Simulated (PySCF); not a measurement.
**C4H8SSe: runs on many settings**

Aim: see how C4H8SSe (`C=C(SC)[Se]C`) answers to the choice of functional, basis, grid and SCF options.

Programs: PySCF 2.14.0, with density-fitted response routines of our own. Each step states its level of theory. These are calculated values for one molecule, in the gas phase or a continuum, unless marked as measured. Atoms are numbered from 0 throughout.

## (1) Starting geometry

14 atoms, charge 0, multiplicity 1; geometry from: GFN2-xTB.

Bonds of the start (Å): C0–C1 1.33, C1–S2 1.76, S2–C3 1.81, C1–Se4 1.92, Se4–C5 1.95, C0–H6 1.08, C0–H7 1.08, C3–H8 1.09, C3–H9 1.09, C3–H10 1.09, C5–H11 1.09, C5–H12 1.09, C5–H13 1.09.

## (2) Nuclear shieldings: PBE0/pcSseg-1

Job settings and geometry (Å):

```
{"job": {"kind": "nmr", "xc": "PBE0", "basis": "pcSseg-1"}, "charge": 0, "multiplicity": 1}
C     -0.715389     1.727988    -0.508720
C      0.082445     0.679367    -0.339756
S     -0.418013    -0.952984     0.089008
C     -2.224762    -0.830815     0.135405
Se     1.970317     0.869126    -0.650069
C      2.668260    -0.646241     0.362288
H     -1.783508     1.686285    -0.394429
H     -0.291830     2.681672    -0.777565
H     -2.528428    -0.150183     0.925198
H     -2.595994    -0.505290    -0.831868
H     -2.578114    -1.834098     0.352334
H      2.352935    -0.561405     1.398719
H      2.310086    -1.574464    -0.074562
H      3.751315    -0.589430     0.291851
```

Level: GIAO PBE0/pcSseg-1 NMR shielding, non-relativistic, gas phase.

Run with:

```console
$ OMP_NUM_THREADS=1 python probes_run.py task.json out
```

This one command runs all jobs of the session in turn.

Output:

```text
coarse grid: 54144 points
cycle   1  E = -2955.9998188376  dE = -4.704e-01  |g| = 7.388e-01  |ddm| = 3.620e+00
cycle   2  E = -2955.9869665454  dE =  1.285e-02  |g| = 5.779e-01  |ddm| = 6.579e-01
cycle   3  E = -2956.0287332724  dE = -4.177e-02  |g| = 2.116e-01  |ddm| = 5.721e-01
cycle   4  E = -2956.0397678366  dE = -1.103e-02  |g| = 5.893e-02  |ddm| = 2.562e-01
cycle   5  E = -2956.0404938353  dE = -7.260e-04  |g| = 1.489e-02  |ddm| = 6.087e-02
cycle   6  E = -2956.0405546875  dE = -6.085e-05  |g| = 2.360e-03  |ddm| = 1.942e-02
cycle   7  E = -2956.0405556895  dE = -1.002e-06  |g| = 1.288e-03  |ddm| = 3.793e-03
final grid: 112632 points
cycle   8  E = -2956.0405652162  dE =  5.974e-07  |g| = 1.964e-03  |ddm| = 3.792e-03
cycle   9  E = -2956.0405636014  dE =  1.615e-06  |g| = 3.112e-03  |ddm| = 5.560e-03
cycle  10  E = -2956.0405662909  dE = -2.689e-06  |g| = 1.682e-04  |ddm| = 3.365e-03
cycle  11  E = -2956.0405662982  dE = -7.303e-09  |g| = 2.340e-05  |ddm| = 1.972e-04
cycle  12  E = -2956.0405662983  dE = -1.260e-10  |g| = 1.057e-05  |ddm| = 3.604e-05
converged SCF energy = -2956.0405662983

GIAO shielding tensors (ppm)
atom      isotropic    diamagn.    paramagn.     s11        s22        s33       span
  0 C       79.965     252.417    -172.451    -22.203     97.489    164.610    186.812
  1 C       29.851     261.105    -231.255    -67.231     31.461    125.321    192.552
  2 S      471.262    1058.562    -587.300    288.726    427.530    697.530    408.804
  3 C      166.503     252.308     -85.806    155.303    160.572    183.633     28.331
  4 Se    1444.498    2996.355   -1551.857    925.159   1312.642   2095.694   1170.535
  5 C      172.465     248.754     -76.289    156.256    176.145    184.996     28.740
  6 H       26.775      32.329      -5.555     23.324     24.637     32.363      9.040
  7 H       26.342      30.772      -4.430     22.970     23.843     32.213      9.243
  8 H       29.395      30.967      -1.571     24.289     26.997     36.901     12.612
  9 H       29.432      30.667      -1.235     24.491     27.161     36.643     12.153
 10 H       29.474      29.306       0.168     24.358     26.575     37.490     13.132
 11 H       29.138      29.914      -0.776     23.789     26.831     36.795     13.006
 12 H       28.968      30.006      -1.038     23.003     27.975     35.926     12.922
 13 H       30.134      27.802       2.332     24.422     26.614     39.366     14.944
```

Wall time 18 s (1 thread of AMD EPYC 9R14, shared host); peak memory 0.79 GiB.

Shifts follow as δ = σ(reference) − σ, with reference shieldings (ppm) from runs at the same level and on the same kind of geometry: ¹H TMS 31.72, ¹³C TMS 186.9, ⁷⁷Se Me2Se 1758, ³³S CS2 504. The references are single molecules in the gas phase. Atoms listed in one row are averaged.

```csv
atoms,environment,σ (ppm),δ (ppm)
C1,fully substituted alkene carbon,29.9,157.1
C0,terminal =CH2 carbon,80.0,107.0
C3,methyl carbon bonded to S,166.5,20.4
C5,methyl carbon bonded to Se,172.5,14.5
H7,hydrogen on a terminal =CH2 carbon,26.34,5.37
H6,hydrogen on a terminal =CH2 carbon,26.77,4.94
"H11, H12, H13",hydrogen on a methyl carbon bonded to Se,29.41,2.30
"H8, H9, H10",hydrogen on a methyl carbon bonded to S,29.43,2.28
S2,sulfide sulfur,471,32
Se4,selenium bonded to 2 C,1444,314
```

Charges from the same density, by scheme (e):

| atoms | Mulliken | IAO | Hirshfeld | ESP fit |
| --- | --- | --- | --- | --- |
| C0 | -0.08 | -0.39 | -0.15 | -0.40 |
| C1 | -0.44 | -0.23 | -0.05 | -0.03 |
| S2 | 0.07 | 0.16 | 0.03 | -0.01 |
| C3 | -0.39 | -0.51 | -0.11 | -0.57 |
| Se4 | 0.00 | 0.20 | 0.05 | -0.05 |
| C5 | -0.36 | -0.54 | -0.14 | -0.52 |

Mayer bond orders: C0–C1 1.81, C1–S2 1.03, S2–C3 1.01, C1–Se4 1.01, Se4–C5 1.03.

## (3) TDDFT and polarisability: PBE0/def2-SVPD

The job, as its differences from that of step 2:

```diff
@@ -1,2 +1,2 @@
-{"job": {"kind": "nmr", "xc": "PBE0", "basis": "pcSseg-1"}, "charge": 0, "multiplicity": 1}
+{"job": {"kind": "uv", "xc": "PBE0", "basis": "def2-SVPD", "nstates": 6, "ntriplets": 2}, "charge": 0, "multiplicity": 1}
 C     -0.715389     1.727988    -0.508720
```

Method: TDDFT PBE0/def2-SVPD, vertical, gas phase, core orbitals frozen in the response.

Output:

```text
coarse grid: 54144 points
cycle   1  E = -2955.7896876907  dE = -4.003e-01  |g| = 3.401e-01  |ddm| = 5.689e+00
cycle   2  E = -2955.7785479061  dE =  1.114e-02  |g| = 3.984e-01  |ddm| = 9.916e-01
cycle   3  E = -2955.8165553421  dE = -3.801e-02  |g| = 9.305e-02  |ddm| = 6.891e-01
cycle   4  E = -2955.8189596219  dE = -2.404e-03  |g| = 2.704e-02  |ddm| = 2.188e-01
cycle   5  E = -2955.8191308275  dE = -1.712e-04  |g| = 1.028e-02  |ddm| = 5.795e-02
cycle   6  E = -2955.8191622683  dE = -3.144e-05  |g| = 2.541e-03  |ddm| = 2.166e-02
cycle   7  E = -2955.8191636192  dE = -1.351e-06  |g| = 7.090e-04  |ddm| = 4.856e-03
final grid: 112632 points
cycle   8  E = -2955.8191604747  dE =  1.513e-07  |g| = 1.075e-03  |ddm| = 8.260e-03
cycle   9  E = -2955.8191599395  dE =  5.352e-07  |g| = 1.720e-03  |ddm| = 4.539e-03
cycle  10  E = -2955.8191608181  dE = -8.786e-07  |g| = 7.061e-05  |ddm| = 2.865e-03
cycle  11  E = -2955.8191608196  dE = -1.506e-09  |g| = 1.234e-05  |ddm| = 1.479e-04
cycle  12  E = -2955.8191608196  dE = -1.364e-11  |g| = 2.613e-06  |ddm| = 2.374e-05
converged SCF energy = -2955.8191608196

Static polarisability (au): isotropic 100.391, principal 71.135 105.872 124.165

Singlet excitations
state   eV       nm        f      main configurations
  1   4.4818    276.6   0.00835   H->L 0.75, H->L+1 0.16
  2   5.1562    240.5   0.08554   H->L+1 0.67, H-1->L 0.17, H->L 0.09
  3   5.2478    236.3   0.00358   H->L+2 0.71, H-1->L 0.13
  4   5.3937    229.9   0.04209   H-1->L 0.58, H->L+2 0.12, H->L 0.09
  5   5.4514    227.4   0.00774   H->L+3 0.93
  6   5.7648    215.1   0.06207   H-1->L+1 0.49, H->L+4 0.35

Triplet excitations (Tamm-Dancoff, eV): 3.6141 4.1640
```

It took 22 s on 1 thread of AMD EPYC 9R14, shared host; peak memory 0.87 GiB.

The orbitals next to the gap, with their largest atomic shares:

| orbital | eV | atoms |
| --- | --- | --- |
| HOMO−3 | -9.35 | S2 54 %, C3 17 %, C1 7 % |
| HOMO−2 | -8.78 | Se4 47 %, C1 15 %, C5 12 % |
| HOMO−1 | -6.64 | S2 46 %, Se4 24 %, C1 11 % |
| HOMO | -5.96 | Se4 42 %, C0 21 %, C1 14 % |
| LUMO | -0.17 | Se4 36 %, C1 18 %, C0 14 % |
| LUMO+1 | 0.15 | Se4 29 %, C1 24 %, C0 16 % |
| LUMO+2 | 0.36 | S2 41 %, C3 13 %, Se4 12 % |

With each of the 6 states as a Gaussian band of 0.4 eV half-width at 1/e, the curve within the window shown has maxima at 233 nm (ε 5,700) L/(mol cm). Beyond the last state computed it falls off for lack of states. The curve at chosen wavelengths:

(nm, ε (L/mol/cm)): (204, 1586), (209, 2642), (213, 3465), (218, 4342), (222, 4916), (227, 5464), (231, 5704), (236, 5637), (240, 5252), (245, 4434), (250, 3435), (254, 2657), (259, 1840), (263, 1349), (268, 927), (272, 709), (277, 531), (282, 414), (286, 342), (291, 267), (295, 215), (300, 159), (304, 121), (309, 83), (313, 60), (318, 39)

Ground-state properties from the same run:

```csv
property,computed
dipole moment (D),1.63
polarisability (Å³),14.88
HOMO–LUMO gap (eV),5.79
−ε(HOMO) (eV),5.96
```

## (4) Nuclear shieldings: X3LYP/pcSseg-1

The job, as its differences from that of step 3:

```diff
@@ -1,2 +1,2 @@
-{"job": {"kind": "uv", "xc": "PBE0", "basis": "def2-SVPD", "nstates": 6, "ntriplets": 2}, "charge": 0, "multiplicity": 1}
+{"job": {"kind": "nmr", "xc": "X3LYP", "basis": "pcSseg-1", "pop": false, "scf": {"aux": "def2-qzvpp-jkfit"}}, "charge": 0, "multiplicity": 1}
 C     -0.715389     1.727988    -0.508720
```

Level: GIAO X3LYP/pcSseg-1 NMR shielding, non-relativistic, gas phase.

Output:

```text
final grid: 112632 points
cycle   1  E = -2956.4343130667  dE = -4.803e-01  |g| = 7.898e-01  |ddm| = 3.610e+00
cycle   2  E = -2956.4093018739  dE =  2.501e-02  |g| = 6.679e-01  |ddm| = 7.721e-01
cycle   3  E = -2956.4704580637  dE = -6.116e-02  |g| = 2.323e-01  |ddm| = 6.699e-01
cycle   4  E = -2956.4838266092  dE = -1.337e-02  |g| = 6.763e-02  |ddm| = 2.883e-01
cycle   5  E = -2956.4847928114  dE = -9.662e-04  |g| = 1.955e-02  |ddm| = 7.183e-02
cycle   6  E = -2956.4848969870  dE = -1.042e-04  |g| = 2.826e-03  |ddm| = 2.368e-02
cycle   7  E = -2956.4848982682  dE = -1.281e-06  |g| = 1.676e-03  |ddm| = 4.622e-03
cycle   8  E = -2956.4848990616  dE = -7.934e-07  |g| = 2.583e-04  |ddm| = 2.067e-03
cycle   9  E = -2956.4848990788  dE = -1.713e-08  |g| = 7.866e-05  |ddm| = 3.694e-04
cycle  10  E = -2956.4848990805  dE = -1.731e-09  |g| = 2.177e-05  |ddm| = 1.145e-04
cycle  11  E = -2956.4848990806  dE = -1.137e-10  |g| = 7.751e-06  |ddm| = 3.098e-05
converged SCF energy = -2956.4848990806

GIAO shielding tensors (ppm)
atom      isotropic    diamagn.    paramagn.     s11        s22        s33       span
  0 C       76.528     252.005    -175.478    -26.339     95.893    160.028    186.367
  1 C       20.564     260.556    -239.992    -77.239     20.091    118.841    196.081
  2 S      443.689    1058.981    -615.292    259.092    402.471    669.504    410.413
  3 C      160.965     251.088     -90.123    149.581    154.724    178.591     29.010
  4 Se    1364.564    2996.460   -1631.896    833.837   1243.491   2016.365   1182.528
  5 C      166.815     247.729     -80.914    150.021    170.569    179.855     29.834
  6 H       27.005      32.692      -5.687     23.580     24.913     32.522      8.941
  7 H       26.561      30.938      -4.377     23.280     24.145     32.258      8.978
  8 H       29.463      31.204      -1.741     24.541     27.121     36.726     12.186
  9 H       29.505      30.868      -1.364     24.763     27.274     36.476     11.713
 10 H       29.608      29.441       0.168     24.702     26.852     37.271     12.569
 11 H       29.207      30.251      -1.044     24.055     26.962     36.603     12.547
 12 H       29.037      30.305      -1.268     23.246     28.115     35.752     12.506
 13 H       30.259      27.833       2.426     24.794     26.866     39.117     14.324
```

Wall time 16 s (1 thread of AMD EPYC 9R14, shared host); peak memory 0.73 GiB.

This run: δ C1 161.6, C0 105.6, C3 21.2, C5 15.4, H7 5.25, H6 4.80 ppm.

## (5) Nuclear shieldings: KT2/pcSseg-1 in methanol

The job, as its differences from that of step 4:

```diff
@@ -1,2 +1,2 @@
-{"job": {"kind": "nmr", "xc": "X3LYP", "basis": "pcSseg-1", "pop": false, "scf": {"aux": "def2-qzvpp-jkfit"}}, "charge": 0, "multiplicity": 1}
+{"job": {"kind": "nmr", "xc": "KT2", "basis": "pcSseg-1", "solvent": "methanol", "pop": false, "grid": 3}, "charge": 0, "multiplicity": 1}
 C     -0.715389     1.727988    -0.508720
```

Level: GIAO KT2/pcSseg-1 NMR shielding, non-relativistic, IEF-PCM methanol.

Output:

```text
coarse grid: 54144 points
cycle   1  E = -2971.8621734156  dE = -5.239e-01  |g| = 6.446e-01  |ddm| = 3.639e+00
cycle   2  E = -2971.7718727986  dE =  9.030e-02  |g| = 7.552e-01  |ddm| = 1.093e+00
cycle   3  E = -2971.9114756867  dE = -1.396e-01  |g| = 2.396e-01  |ddm| = 9.260e-01
cycle   4  E = -2971.9250746965  dE = -1.360e-02  |g| = 1.022e-01  |ddm| = 3.449e-01
cycle   5  E = -2971.9278037569  dE = -2.729e-03  |g| = 2.808e-02  |ddm| = 1.151e-01
cycle   6  E = -2971.9280000117  dE = -1.963e-04  |g| = 6.735e-03  |ddm| = 3.420e-02
cycle   7  E = -2971.9280068280  dE = -6.816e-06  |g| = 2.478e-03  |ddm| = 7.411e-03
final grid: 174240 points
cycle   8  E = -2971.9280059990  dE =  5.016e-06  |g| = 4.872e-03  |ddm| = 7.582e-03
cycle   9  E = -2971.9279841420  dE =  2.186e-05  |g| = 1.004e-02  |ddm| = 1.473e-02
cycle  10  E = -2971.9280126346  dE = -2.849e-05  |g| = 8.904e-04  |ddm| = 9.885e-03
cycle  11  E = -2971.9280128408  dE = -2.062e-07  |g| = 9.751e-05  |ddm| = 8.407e-04
cycle  12  E = -2971.9280128435  dE = -2.671e-09  |g| = 4.091e-05  |ddm| = 1.762e-04
cycle  13  E = -2971.9280128439  dE = -3.538e-10  |g| = 2.991e-06  |ddm| = 3.788e-05
converged SCF energy = -2971.9280128439

GIAO shielding tensors (ppm)
atom      isotropic    diamagn.    paramagn.     s11        s22        s33       span
  0 C       86.849     252.802    -165.953     -4.528    102.170    162.904    167.431
  1 C       40.101     262.610    -222.509    -42.298     43.874    118.728    161.026
  2 S      471.768    1061.344    -589.576    299.486    431.573    684.245    384.759
  3 C      164.879     252.911     -88.032    152.078    158.925    183.634     31.557
  4 Se    1438.412    3001.345   -1562.934    954.128   1287.479   2073.628   1119.500
  5 C      170.652     249.808     -79.156    153.781    173.195    184.980     31.199
  6 H       26.550      32.260      -5.710     23.105     24.468     32.076      8.971
  7 H       26.210      30.804      -4.594     23.018     23.769     31.843      8.825
  8 H       29.088      30.921      -1.834     23.996     26.672     36.595     12.600
  9 H       29.139      30.623      -1.484     24.230     26.870     36.316     12.086
 10 H       29.037      28.840       0.197     24.030     26.143     36.940     12.910
 11 H       28.892      30.226      -1.334     23.658     26.533     36.486     12.828
 12 H       28.773      30.229      -1.456     22.953     27.676     35.692     12.740
 13 H       29.637      27.145       2.492     24.024     26.163     38.724     14.700
```

It took 18 s on 1 thread of AMD EPYC 9R14, shared host; peak memory 0.82 GiB.

Key values: δ C1 146.4, C0 99.6, C3 21.6, C5 15.8, H7 5.39, H6 5.05 ppm.

(Continued in part 2 of 2.)
